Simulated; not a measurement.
A first try at a polarisability from point charges of B2FH3Si, SMILES FB1B[SiH2]1, using the program's Python interface.

The script, `field.py`:
```python
# -*- coding: utf-8 -*-
"""Response of B2FH3Si to a pair of distant point charges."""

import dft as az
import numpy as np


def main():
    molecule = (
        az.Crystal.molecule()
        .atom("F", [-0.6074, -2.3204, 0.9756])
        .atom("B", [-0.2005, -1.022, 0.4186])
        .atom("B", [1.1183, 0.0202, -0.1291])
        .atom("Si", [-0.5134, 0.6969, -0.2338])
        .atom("H", [2.3125, 0.1657, -0.2967])
        .atom("H", [-0.9322, 1.684, 0.8073])
        .atom("H", [-1.1161, 0.7076, -1.5876])
    )

    base = (
        molecule.calculation()
        .basis(gaussian="def2-SVPD")
        .correlation("mp2")
        .basis(500)
        .forces()
    )
    # charges +q and -q at -R and +R make a nearly even field 2 k q / R^2 at the centre
    centre = np.mean([site.position_ang for site in molecule.cartesian_sites], axis=0)
    field = 2 * 14.399645 * 4.0 / 25.0 ** 2


    def dipole(axis, sign):
        arm = 25.0 * np.eye(3)[axis]
        pair = [{"charge": sign * 4.0, "position_ang": (centre - arm).tolist()}, {"charge": -sign * 4.0, "position_ang": (centre + arm).tolist()}]
        deck = base.input().set(az.key.basis.gaussian.point_charges, pair)
        return np.array(az.Session.from_dict(deck).plan().execute().report["charge_distribution"]["dipole_moment_e_ang"])


    print(f"field {field:.4f} V/A")
    alpha = np.array([(dipole(axis, 1) - dipole(axis, -1)) / (2 * field) * 14.399645 for axis in range(3)])
    print("polarisability tensor (A^3)")
    print(np.array2string(alpha, precision=3, suppress_small=True))
    print(f"mean {np.trace(alpha) / 3:.3f} A^3 = {np.trace(alpha) / 3 / 0.14818471:.2f} bohr^3")


if __name__ == "__main__":
    main()
```

```console
$ python field.py
field 0.1843 V/A
Traceback (most recent call last):
  File "field.py", line 47, in <module>
    main()
    ~~~~^^
  File "field.py", line 40, in main
    alpha = np.array([(dipole(axis, 1) - dipole(axis, -1)) / (2 * field) * 14.399645 for axis in range(3)])
                       ~~~~~~^^^^^^^^^
  File "field.py", line 36, in dipole
    return np.array(az.Session.from_dict(deck).plan().execute().report["charge_distribution"]["dipole_moment_e_ang"])
                    ~~~~~~~~~~~~~~~~~~~~^^^^^^
dft.RefusalError: invalid value for `basis.gaussian`: such a run doesn't read basis.ecutwfc; remove what it names
```

Find the fault and give the corrected script.

The fault: a plane-wave cutoff beside a Gaussian basis. The correction:

```diff
--- before
+++ after
@@ -23,3 +23,2 @@
         .correlation("mp2")
-        .basis(500)
         .forces()
```

With that change:

```console
$ python field.py
field 0.1843 V/A
polarisability tensor (A^3)
[[ 8.74  -0.469 -0.036]
 [-0.467  9.23  -0.85 ]
 [-0.027 -0.845  7.142]]
mean 8.371 A^3 = 56.49 bohr^3
```

The geometry is a force-field or estimated start, not a minimum of this method, and the basis set is short of its limit. The field of two point charges is only nearly even. The whole script took 28 s on 1 thread of Arm Neoverse V2 (shared host), peak memory 0.33 GiB.
